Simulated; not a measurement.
# GdRh3B (Pm-3m): equation of state

The task here is to estimate one member of a computed series from the others.

Method: DFT PBE+U (U_eff = 6 eV on Gd 4f), scalar-relativistic, plane waves, PAW.

These runs use a low cutoff (300 eV) and a coarse mesh on purpose, to show what cheap settings give: their numbers aren't properties of the material.

**The system as given**

The structure is cubic, space group Pm-3m (No. 221). The conventional cell has a = 4.214 Å, b = 4.214 Å, c = 4.214 Å, α = 90.00°, β = 90.00°, γ = 90.00°. Gd (site symmetry m-3m) has 12 Rh at 2.98 Å as nearest neighbours. B (site symmetry m-3m) is surrounded by 6 Rh at 2.11 Å. Around Rh (site symmetry 4/mmm) lie 2 B at 2.11 Å.

Structure file:

```cif
data_structure
_symmetry_space_group_name_H-M 'P 1'
_symmetry_Int_Tables_number 1
_cell_length_a 4.2141
_cell_length_b 4.2141
_cell_length_c 4.2141
_cell_angle_alpha 90.000
_cell_angle_beta 90.000
_cell_angle_gamma 90.000
_cell_volume 74.83
loop_
_atom_site_label
_atom_site_type_symbol
_atom_site_fract_x
_atom_site_fract_y
_atom_site_fract_z
_atom_site_occupancy
Gd1 Gd 0.00000 0.00000 0.00000 1
B1 B 0.50000 0.50000 0.50000 1
Rh1 Rh 0.00000 0.50000 0.50000 1
Rh2 Rh 0.50000 0.00000 0.50000 1
Rh3 Rh 0.50000 0.50000 0.00000 1
```

An earlier run at PBE+U (U_eff = 6 eV on Gd 4f) left this cell at 14.967 Å³/atom and -0.01 GPa (4×4×4 mesh).

Volume factors to run: 0.980, 1.020, 0.960, 1.040.

The first run:

The input, input.yaml:

```yaml
crystal:
  lattice:
    - [4.1857767618, 0.0, 0.0]
    - [0.0, 4.1857767618, 0.0]
    - [0.0, 0.0, 4.1857767618]
  atoms:
    - { symbol: Gd, position: [0.0, 0.0, 0.0], spin: 7.73 }
    - { symbol: B, position: [0.5, 0.5, 0.5] }
    - { symbol: Rh, position: [0.0, 0.5, 0.5] }
    - { symbol: Rh, position: [0.5, 0.0, 0.5] }
    - { symbol: Rh, position: [0.5, 0.5, 0.0] }
basis:
  ecutwfc: 300
  ecutrho_ratio: 4
kpoints:
  mp_grid: { grid: [4, 4, 4] }
hamiltonian:
  xc: pbe
  hubbard:
    sites:
      - { species: Gd, l: f, u_eff: 6.0, starting_ns: start.occupation_matrices }
    ns_hold: { iters: 6 }
scf:
  occupations: { method: gaussian, width: 0.05 }
  lower_state_search: "off"
output:
  forces: true
  stress: true
  eigenvalues: true
  populations: true
  hubbard: { sites: [{ species: Gd, l: f }] }
magnetization:
  spin_polarized: true
```

The open shells start from the occupation matrices of the run at the neighbouring geometry (file start.occupation_matrices).

Command:

```console
$ dft run input.yaml --threads 2 --pin off --max-ram 5120MiB --backend cpu --events-out ev --progress --plain --runs-dir out
```

Among the steps run: Scaling the volume by 0.980; Volume × 1.020; Scaling the volume by 0.960; Scaling the volume by 1.040.

One of the session's tables, all rows but one given; the rest of the session is left out.

It belongs to the step «Energy and pressure against volume». 

| volume (Å³/atom) | energy (meV/atom) | pressure (GPa) |
| --- | --- | --- |
| 14.368 | 15.92 | 8.52 |
| 14.668 | 4.04 | 4.04 |
| 14.967 | 0.00 | -0.01 |
| 15.266 | ? | ? |
| 15.566 | 16.61 | -5.77 |

Q: Estimate the row for volume (Å³/atom) = 15.266 from the others.

Worked estimate for «energy (meV/atom)». A straight line through the neighbours (14.967, 0.00) and (15.566, 16.61) gives 0.00 + (16.61 − 0.00) × (15.266 − 14.967) / (15.566 − 14.967) = 8.29; a parabola fitted to 3 rows on both sides gives 4.17.

**Answer.** energy (meV/atom): 3.68; pressure (GPa): -3.18. In «energy (meV/atom)» the line misses by +4.61 and the parabola by +0.49.

Limits of these values: Warnings in the runs' records: cutoff below recommended, filled band counts differ across k points, stability check not made.

Run times: 5 of the runs behind this (inputs of 5 atoms) took 5.1 to 49 s of wall time each (median 5.3 s), on 2 threads of Arm Neoverse N1. The hosts were shared, and the program was a development build.
